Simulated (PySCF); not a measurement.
**One shape, several levels: CH3ClFSc (SMILES [CH3][Sc]([F])[Cl])**

Wanted: a comparison of 5 runs (HF/STO-3G, HF/3-21G, M06-2X/6-31G, PBE0/def2-SVP, B3LYP/6-31G*) of CH3ClFSc. 

The calculation is run with PySCF 2.14.0.

### 1 The structure to begin with

The species is CH3ClFSc (7 atoms), meant as a singlet with charge 0. As SMILES, `[CH3][Sc]([F])[Cl]`. Geometry: relaxed at PBE0-D4/def2-TZVP.

Bond lengths: C1–Sc2 2.156 Å, Sc2–F3 1.831 Å, Sc2–Cl4 2.307 Å, C1–H5 1.097 Å, C1–H6 1.096 Å, C1–H7 1.099 Å. Angles: C1–Sc2–F3 115.8°, C1–Sc2–Cl4 118.1°, F3–Sc2–Cl4 126.1°, Sc2–C1–H5 111.3°, Sc2–C1–H6 113.5°, Sc2–C1–H7 110.2°, H5–C1–H6 108.1°, H5–C1–H7 106.4°, H6–C1–H7 107.0°.

### 2 Energy and gradient at HF/STO-3G (run 1)

Contents of run.py:

```python
import pyscf.grad
from pyscf import gto, scf

mol = gto.M(
    atom='''
C     -0.390228     1.890104     0.013606
Sc     0.595453    -2.060368     0.173099
F      3.449695    -2.827597     1.970984
Cl    -1.916560    -4.890422    -1.993472
H     -2.446250     2.155800     0.054235
H      0.433314     3.007688     1.549575
H      0.274577     2.724796    -1.768217
''',
    max_memory=1860,
    charge=0,
    basis='sto-3g',
    unit='bohr',
    verbose=4,
)

mf = scf.RHF(mol)
mf.conv_tol = 1e-10
mf.kernel()
if not mf.converged:
    mf = mf.newton().run(mf.mo_coeff, mf.mo_occ)

e_final = mf.e_tot
print('E = %.10f Eh' % e_final)
grad = mf.Gradients().kernel()
mf.analyze()
```

On the command line:

```sh
$ OMP_NUM_THREADS=1 python run.py
```

Log:

```text
PySCF version 2.14.0

[... 80 lines left out ...]
Two-electron Energy =                  748.154071535858179
[... 7 lines left out ...]
MO #4   energy= -18.9689477024154  occ= 2
[... 5 lines left out ...]
MO #10  energy= -7.79472407646843  occ= 2
[... 5 lines left out ...]
MO #16  energy= -1.69071871204652  occ= 2
[... 5 lines left out ...]
MO #22  energy= -0.487474918556365 occ= 2
[... 5 lines left out ...]
MO #28  energy= -0.3317809846645   occ= 2
[... 5 lines left out ...]
MO #34  energy= 0.331283857473934  occ= 0
[... 5 lines left out ...]
MO #40  energy= 0.83317628484318   occ= 0
[... 50 lines left out ...]
Dipole moment(X, Y, Z, Debye):  0.85331,  0.71950,  0.80113
```

It took 4.8 s on 1 thread of Intel Xeon at 2.50GHz (Skylake/Cascade Lake), shared host; peak memory 0.12 GiB.

### 3 Energy and forces at HF/3-21G (run 2)

Contents of run.py:

```python
from pyscf import gto, scf

mol = gto.M(
    atom='''
C   -0.206500   1.000200   0.007200
Sc   0.315100  -1.090300   0.091600
F    1.825500  -1.496300   1.043000
Cl  -1.014200  -2.587900  -1.054900
H   -1.294500   1.140800   0.028700
H    0.229300   1.591600   0.820000
H    0.145300   1.441900  -0.935700
''',
    max_memory=1860,
    spin=0,
    verbose=4,
    basis='3-21g',
)

hf = scf.RHF(mol)
hf.conv_tol = 1e-10
hf.kernel()
if not hf.converged:
    hf = hf.newton().run(hf.mo_coeff, hf.mo_occ)

etot = hf.e_tot
print('Final energy', etot)
grad = hf.nuc_grad_method().kernel()
dip = hf.dip_moment()
pop, q = hf.mulliken_pop()
```

On the command line:

```sh
$ OMP_NUM_THREADS=1 python run.py
```

Log:

```text
PySCF version 2.14.0

[... 65 lines left out ...]
converged SCF energy = -1351.82861619848
Final energy -1351.828616198483
[... 13 lines left out ...]
Dipole moment(X, Y, Z, Debye):  0.91766,  1.95362,  1.06357
[... 72 lines left out ...]
charge of    6H =      0.21639
```

It took 4.8 s on 1 thread of Intel Xeon at 2.50GHz (Skylake/Cascade Lake), shared host; peak memory 0.13 GiB.

Run 3 isn't shown in full; the table further down has it.

### 4 Energy and forces at PBE0/def2-SVP (run 4)

Contents of mol.xyz:

```xyz
7

C     -0.206500     1.000200     0.007200
Sc     0.315100    -1.090300     0.091600
F      1.825500    -1.496300     1.043000
Cl    -1.014200    -2.587900    -1.054900
H     -1.294500     1.140800     0.028700
H      0.229300     1.591600     0.820000
H      0.145300     1.441900    -0.935700
```

Contents of job.py:

```python
import pyscf.grad
from pyscf import gto, dft

mol = gto.M(
    atom='mol.xyz',
    basis='def2-svp',
    verbose=4,
    spin=0,
    charge=0,
    max_memory=1860,
)

mf = dft.RKS(mol)
mf.xc = 'pbe0'
mf.grids.level = 5
mf.conv_tol = 1e-10
mf.kernel()
if not mf.converged:
    mf = mf.newton().run(mf.mo_coeff, mf.mo_occ)

etot = mf.e_tot
print('E(%s) = %.9f' % ('PBE0', etot))
grad = mf.Gradients().kernel()
mf.analyze()
```

On the command line:

```sh
$ OMP_NUM_THREADS=1 python job.py
```

Log:

```text
PySCF version 2.14.0

[... 96 lines left out ...]
Nuclear Repulsion Energy =             243.624707977948873
[... 13 lines left out ...]
MO #8   energy= -10.202342463958   occ= 2
[... 11 lines left out ...]
MO #20  energy= -0.431543602716613 occ= 2
[... 11 lines left out ...]
MO #32  energy= -0.0169933804238327 occ= 0
[... 11 lines left out ...]
MO #44  energy= 0.442662792801523  occ= 0
[... 11 lines left out ...]
MO #56  energy= 0.796340367371444  occ= 0
[... 11 lines left out ...]
MO #68  energy= 1.20835955712327   occ= 0
[... 11 lines left out ...]
MO #80  energy= 1.97526869298159   occ= 0
[... 11 lines left out ...]
MO #92  energy= 3.29516558952887   occ= 0
[... 102 lines left out ...]
Dipole moment(X, Y, Z, Debye):  0.18164,  1.17623,  0.41716
```

It took 64 s on 1 thread of Intel Xeon at 2.50GHz (Skylake/Cascade Lake), shared host; peak memory 0.9 GiB.

### 5 Energy and forces at B3LYP/6-31G(d) (Cartesian functions) (run 5)

Contents of calc.py:

```python
# [CH3][Sc]([F])[Cl]
from pyscf import gto, dft

system = gto.M(
    atom=[
    ('C', (-0.206500, 1.000200, 0.007200)),
    ('Sc', (0.315100, -1.090300, 0.091600)),
    ('F', (1.825500, -1.496300, 1.043000)),
    ('Cl', (-1.014200, -2.587900, -1.054900)),
    ('H', (-1.294500, 1.140800, 0.028700)),
    ('H', (0.229300, 1.591600, 0.820000)),
    ('H', (0.145300, 1.441900, -0.935700)),
],
    spin=0,
    charge=0,
    cart=True,
    max_memory=1860,
    basis='6-31g*',
    verbose=4,
)

mf = dft.RKS(system)
mf.xc = 'b3lyp'
mf.grids.level = 5
mf.conv_tol = 1e-10
mf.kernel()
if not mf.converged:
    mf = mf.newton().run(mf.mo_coeff, mf.mo_occ)

e_final = mf.e_tot
print('E(%s) = %.9f' % ('B3LYP', e_final))
grad = mf.nuc_grad_method().kernel()
dip = mf.dip_moment()
pop, q = mf.mulliken_pop()
```

On the command line:

```sh
$ OMP_NUM_THREADS=1 python calc.py
```

Log:

```text
PySCF version 2.14.0

[... 80 lines left out ...]
converged SCF energy = -1360.79031921322
[... 15 lines left out ...]
Dipole moment(X, Y, Z, Debye):  0.53715,  1.41111,  0.69341
[... 102 lines left out ...]
charge of    6H =      0.17161
```

Run time: 73 s. Hardware: 1 thread of Intel Xeon at 2.50GHz (Skylake/Cascade Lake), shared host; peak memory 0.93 GiB.

### 6 The series

```tsv
run	level	integration grid	Cartesian functions	energy (Eh)	dipole moment (D)	HOMO energy (eV)	LUMO energy (eV)	wall time
1	HF/STO-3G	–	no	-1344.166134	1.37	-9.03	3.55	4.8 s
2	HF/3-21G	–	no	-1351.828616	2.41	-10.94	0.42	4.8 s
3	M06-2X/6-31G	5	no	-1360.608028	2.04	-9.01	-1.87	56 s
4	PBE0/def2-SVP	5	no	-1359.986400	1.26	-7.59	-2.45	64 s
5	B3LYP/6-31G* (Cartesian functions)	5	yes	-1360.790319	1.66	-7.21	-2.72	73 s
```

### 7 Results

| quantity | value |
| --- | --- |
| run 5: total energy | -1360.79032 Eh |
| run 5: dipole moment | 1.66 D |
| run 5: HOMO energy | -7.21 eV |
| run 5: LUMO energy | -2.72 eV |
| run 5: HOMO–LUMO gap | 4.48 eV |
| run 5: largest force on an atom | 0.644 eV/Å |

**Reading.** The dipole moment (its size) runs from 1.26 D (PBE0/def2-SVP) to 2.41 D (HF/3-21G). The two ends differ in method and basis. The HOMO–LUMO gap runs from 4.48 eV (B3LYP/6-31G*) to 12.57 eV (HF/STO-3G). Totals of different functionals can't be ranked against each other. In run 1 the basis is minimal, so the values are rough. All runs together took 3.4 min, the longest 73 s.
